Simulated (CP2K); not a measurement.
**GaBr (SMILES [Ga][Br]): PBE0/TZV2P-MOLOPT-PBE0-GTH (core potential)**

Aim: the vertical singlet–triplet gap of GaBr at PBE0/TZV2P-MOLOPT-PBE0-GTH (core potential), from 2 runs. 

Program for the calculation: CP2K 2026.2.

## 1. The molecule

GaBr has 2 atoms, charge 0, and is taken as a singlet. As SMILES, `[Ga][Br]`. Geometry: relaxed at PBE0-D4/def2-TZVP.

Bond lengths: Ga1–Br2 2.374 Å.

## 2. The energy at PBE0/TZV2P-MOLOPT-PBE0-GTH (core potential)

job.inp reads:

```
&GLOBAL
    PROJECT job
    RUN_TYPE ENERGY
    PRINT_LEVEL MEDIUM
&END GLOBAL
&FORCE_EVAL
    METHOD QS
    &DFT
        BASIS_SET_FILE_NAME BASIS_MOLOPT_UZH
        BASIS_SET_FILE_NAME BASIS_ADMM_UZH
        POTENTIAL_FILE_NAME POTENTIAL_UZH
        &QS
            METHOD GPW
            EPS_DEFAULT 1.0E-10
        &END QS
        &MGRID
            CUTOFF 400
            REL_CUTOFF 50
            NGRIDS 4
        &END MGRID
        &POISSON
            PERIODIC NONE
            POISSON_SOLVER MULTIPOLE
        &END POISSON
        &SCF
            SCF_GUESS ATOMIC
            EPS_SCF 1.0E-06
            MAX_SCF 100
            ADDED_MOS 10
            &DIAGONALIZATION
                ALGORITHM STANDARD
            &END DIAGONALIZATION
            &MIXING
                METHOD DIRECT_P_MIXING
                ALPHA 0.4
            &END MIXING
        &END SCF
        &XC
            &XC_FUNCTIONAL
                &PBE
                    SCALE_X 0.75
                    SCALE_C 1.0
                &END PBE
            &END XC_FUNCTIONAL
            &HF
                FRACTION 0.25
                &SCREENING
                    EPS_SCHWARZ 1.0E-09
                &END SCREENING
                &MEMORY
                    MAX_MEMORY 1050
                &END MEMORY
            &END HF
        &END XC
        &AUXILIARY_DENSITY_MATRIX_METHOD
            ADMM_TYPE ADMMS
            EXCH_CORRECTION_FUNC PBEX
        &END AUXILIARY_DENSITY_MATRIX_METHOD
        &PRINT
            &MOMENTS
                PERIODIC F
                REFERENCE COM
                MAX_MOMENT 1
            &END MOMENTS
            &MO ON
                ENERGIES T
                OCCUPATION_NUMBERS T
                NDIGITS 6
                &EACH
                    QS_SCF 0
                &END EACH
                ADD_LAST NUMERIC
            &END MO
            &HIRSHFELD OFF
            &END HIRSHFELD
        &END PRINT
    &END DFT
    &SUBSYS
        &CELL
            ABC 7 7 9.4
            PERIODIC NONE
        &END CELL
        &COORD
            Ga     0.000000     0.000000     0.013830
            Br     0.000000     0.000000     2.388120
        &END COORD
        &TOPOLOGY
            &CENTER_COORDINATES
            &END CENTER_COORDINATES
        &END TOPOLOGY
        &KIND Ga
            BASIS_SET ORB TZV2P-MOLOPT-PBE0-GTH-q13
            BASIS_SET AUX_FIT admm-tzp-q13
            POTENTIAL GTH-PBE0-q13
        &END KIND
        &KIND Br
            BASIS_SET ORB TZV2P-MOLOPT-PBE0-GTH-q7
            BASIS_SET AUX_FIT admm-tzp-q7
            POTENTIAL GTH-PBE0-q7
        &END KIND
    &END SUBSYS
&END FORCE_EVAL
```

On the command line:

```bash
OMP_NUM_THREADS=1 cp2k.psmp job.inp > job.out
```

Output, shortened:

```text
CP2K| version string:                                       CP2K version 2026.2
[...]
 GLOBAL| Method name                                                        CP2K
[...]
 GLOBAL| Run type                                                         ENERGY
[...]
 DFT| Spin restricted Kohn-Sham (RKS) calculation                            RKS
 DFT| Multiplicity                                                             1
[...]
 DFT| Charge                                                                   0
[...]
 FUNCTIONAL| PBE:
 QS| Method:                                                                 GPW
[...]
 QS| Density cutoff [a.u.]:                                                200.0
[...]
 QS| Relative density cutoff [a.u.]:                                        25.0
[...]
                             - Atoms:                                          2
[...]
                             - Spherical basis functions:                     70
[...]
 Number of electrons:                                                         20
[...]
     1 P_Mix/Diag. 0.40E+00    1.8     1.61431120       -86.9508341331 -8.70E+01
[...]
    15 DIIS/Diag.  0.22E-06    1.1     0.00000038       -88.8243996507 -1.75E-12
  *** SCF run converged in    15 steps ***
[...]
  Overlap energy of the core charge distribution:               0.00000000174016
  Self energy of the core charge distribution:               -125.83230613662730
  Core Hamiltonian energy:                                     34.70935570116453
  Hartree energy:                                              14.63091019963229
  Exchange-correlation energy:                                 -9.81786038650905
  Hartree-Fock Exchange energy:                                -2.51449903009294
  Total energy:                                               -88.82439965069230
[...]
                     Mulliken Population Analysis
 #  Atom  Element  Kind  Atomic population                           Net charge
       1     Ga       1         12.629930                              0.370070
       2     Br       2          7.370070                             -0.370070
 # Total charge                             20.000000                  0.000000
[...]
  Dipole moment [Debye]
    X= -0.1054140E-06 Y= -0.4963601E-07 Z= -0.2649660E+01  Total=      2.6496602
 ENERGY| Total FORCE_EVAL ( QS ) energy [hartree]            -88.824399650692300
[...]
```

Run time: 19 s. Hardware: 1 thread of AMD EPYC 9R14 (Zen 4), shared host; peak memory 0.6 GiB.

## 3. The triplet

gas.inp reads:

```
&GLOBAL
 PROJECT gas
 RUN_TYPE ENERGY
 PRINT_LEVEL MEDIUM
&END GLOBAL

&FORCE_EVAL
 METHOD Quickstep
 &DFT
  BASIS_SET_FILE_NAME BASIS_MOLOPT_UZH
  BASIS_SET_FILE_NAME BASIS_ADMM_UZH
  POTENTIAL_FILE_NAME POTENTIAL_UZH
  CHARGE 0
  MULTIPLICITY 3
  SPIN_POLARIZED T
  &QS
   METHOD GPW
   EPS_DEFAULT 1.0E-10
  &END QS
  &MGRID
   CUTOFF 400
   REL_CUTOFF 50
   NGRIDS 4
  &END MGRID
  &POISSON
   PERIODIC NONE
   POISSON_SOLVER MULTIPOLE
  &END POISSON
  &SCF
   SCF_GUESS ATOMIC
   EPS_SCF 1.0E-06
   MAX_SCF 40
   &OT ON
    MINIMIZER CG
    PRECONDITIONER FULL_ALL
   &END OT
   &OUTER_SCF
    EPS_SCF 1.0E-06
    MAX_SCF 8
   &END OUTER_SCF
  &END SCF
  &XC
   &XC_FUNCTIONAL
    &PBE
     SCALE_X 0.75
     SCALE_C 1.0
    &END PBE
   &END XC_FUNCTIONAL
   &HF
    FRACTION 0.25
    &SCREENING
     EPS_SCHWARZ 1.0E-09
     SCREEN_ON_INITIAL_P F
    &END SCREENING
    &INTERACTION_POTENTIAL
     POTENTIAL_TYPE COULOMB
    &END INTERACTION_POTENTIAL
    &MEMORY
     MAX_MEMORY 1050
    &END MEMORY
   &END HF
  &END XC
  &AUXILIARY_DENSITY_MATRIX_METHOD
   ADMM_TYPE ADMMS
   EXCH_CORRECTION_FUNC PBEX
  &END AUXILIARY_DENSITY_MATRIX_METHOD
  &PRINT
   &MOMENTS
    PERIODIC F
    REFERENCE COM
    MAX_MOMENT 1
   &END MOMENTS
   &MO_CUBES
    NLUMO 1
    NHOMO -1
    WRITE_CUBE F
   &END MO_CUBES
   &HIRSHFELD OFF
   &END HIRSHFELD
  &END PRINT
 &END DFT
 &SUBSYS
  &CELL
   ABC [angstrom] 7 7 9.4
   PERIODIC NONE
  &END CELL
  &COORD
   Ga     3.500000     3.500000     3.512855
   Br     3.500000     3.500000     5.887145
  &END COORD
  &KIND Ga
   BASIS_SET ORB TZV2P-MOLOPT-PBE0-GTH-q13
   BASIS_SET AUX_FIT admm-tzp-q13
   POTENTIAL GTH-PBE0-q13
  &END KIND
  &KIND Br
   BASIS_SET ORB TZV2P-MOLOPT-PBE0-GTH-q7
   BASIS_SET AUX_FIT admm-tzp-q7
   POTENTIAL GTH-PBE0-q7
  &END KIND
 &END SUBSYS
&END FORCE_EVAL
```

On the command line:

```bash
OMP_NUM_THREADS=1 cp2k.psmp -i gas.inp -o gas.out
```

Output, shortened:

```text
CP2K| version string:                                       CP2K version 2026.2
[...]
 GLOBAL| Method name                                                        CP2K
[...]
 GLOBAL| Run type                                                         ENERGY
[...]
 DFT| Spin unrestricted (spin-polarized) Kohn-Sham calculation               UKS
 DFT| Multiplicity                                                             3
[...]
 DFT| Charge                                                                   0
[...]
 FUNCTIONAL| PBE:
 QS| Method:                                                                 GPW
[...]
 QS| Density cutoff [a.u.]:                                                200.0
[...]
 QS| Relative density cutoff [a.u.]:                                        25.0
[...]
                             - Atoms:                                          2
[...]
                             - Spherical basis functions:                     70
[...]
 Number of electrons:                                                         11
[...]
     1 OT CG       0.15E+00    3.5     0.11424895       -87.1168165975 -8.71E+01
[...]
    37 OT CG       0.39E+00    2.7     0.00000099       -88.6999572705 -3.27E-10
  *** SCF run converged in    37 steps ***
[...]
  Overlap energy of the core charge distribution:               0.00000000174016
  Self energy of the core charge distribution:               -125.83230613662730
  Core Hamiltonian energy:                                     34.72097910388436
  Hartree energy:                                              14.72834339868777
  Exchange-correlation energy:                                 -9.79980679220039
  Hartree-Fock Exchange energy:                                -2.51716684600203
  Total energy:                                               -88.69995727051742
[...]
                     Mulliken Population Analysis
 #  Atom  Element  Kind  Atomic population (alpha,beta) Net charge  Spin moment
       1     Ga       1         7.206781     5.591058     0.202161     1.615722
       2     Br       2         3.793219     3.408942    -0.202161     0.384278
 # Total charge and spin       11.000000     9.000000    -0.000000     2.000000
[...]
  Dipole moment [Debye]
    X=  0.4238408E-04 Y= -0.3603672E-04 Z= -0.1343392E+01  Total=      1.3433916
[...]
 HOMO - LUMO gap [eV] :    3.263793
 ENERGY| Total FORCE_EVAL ( QS ) energy [hartree]            -88.699957270517416
[...]
```

Run time: 3.1 min. Hardware: 1 thread of AMD EPYC 9R14 (Zen 4), shared host; peak memory 0.77 GiB.

## 4. What came out

At PBE0/TZV2P-MOLOPT-PBE0-GTH (core potential):

```
                                        quantity         value
                           singlet: total energy  -88.82440 Eh
                          singlet: dipole moment        2.65 D
                            singlet: HOMO energy      -7.21 eV
                            singlet: LUMO energy      -1.63 eV
                          singlet: HOMO–LUMO gap       5.58 eV
                           triplet: total energy  -88.69996 Eh
                          triplet: dipole moment        1.34 D
     triplet: HOMO energy (highest over α and β)      -3.99 eV
                                   triplet: ⟨S²⟩         2.006
vertical energy of the triplet above the singlet      3.386 eV
```

In words: At this shape the triplet lies 3.39 eV (327 kJ/mol) above the singlet.
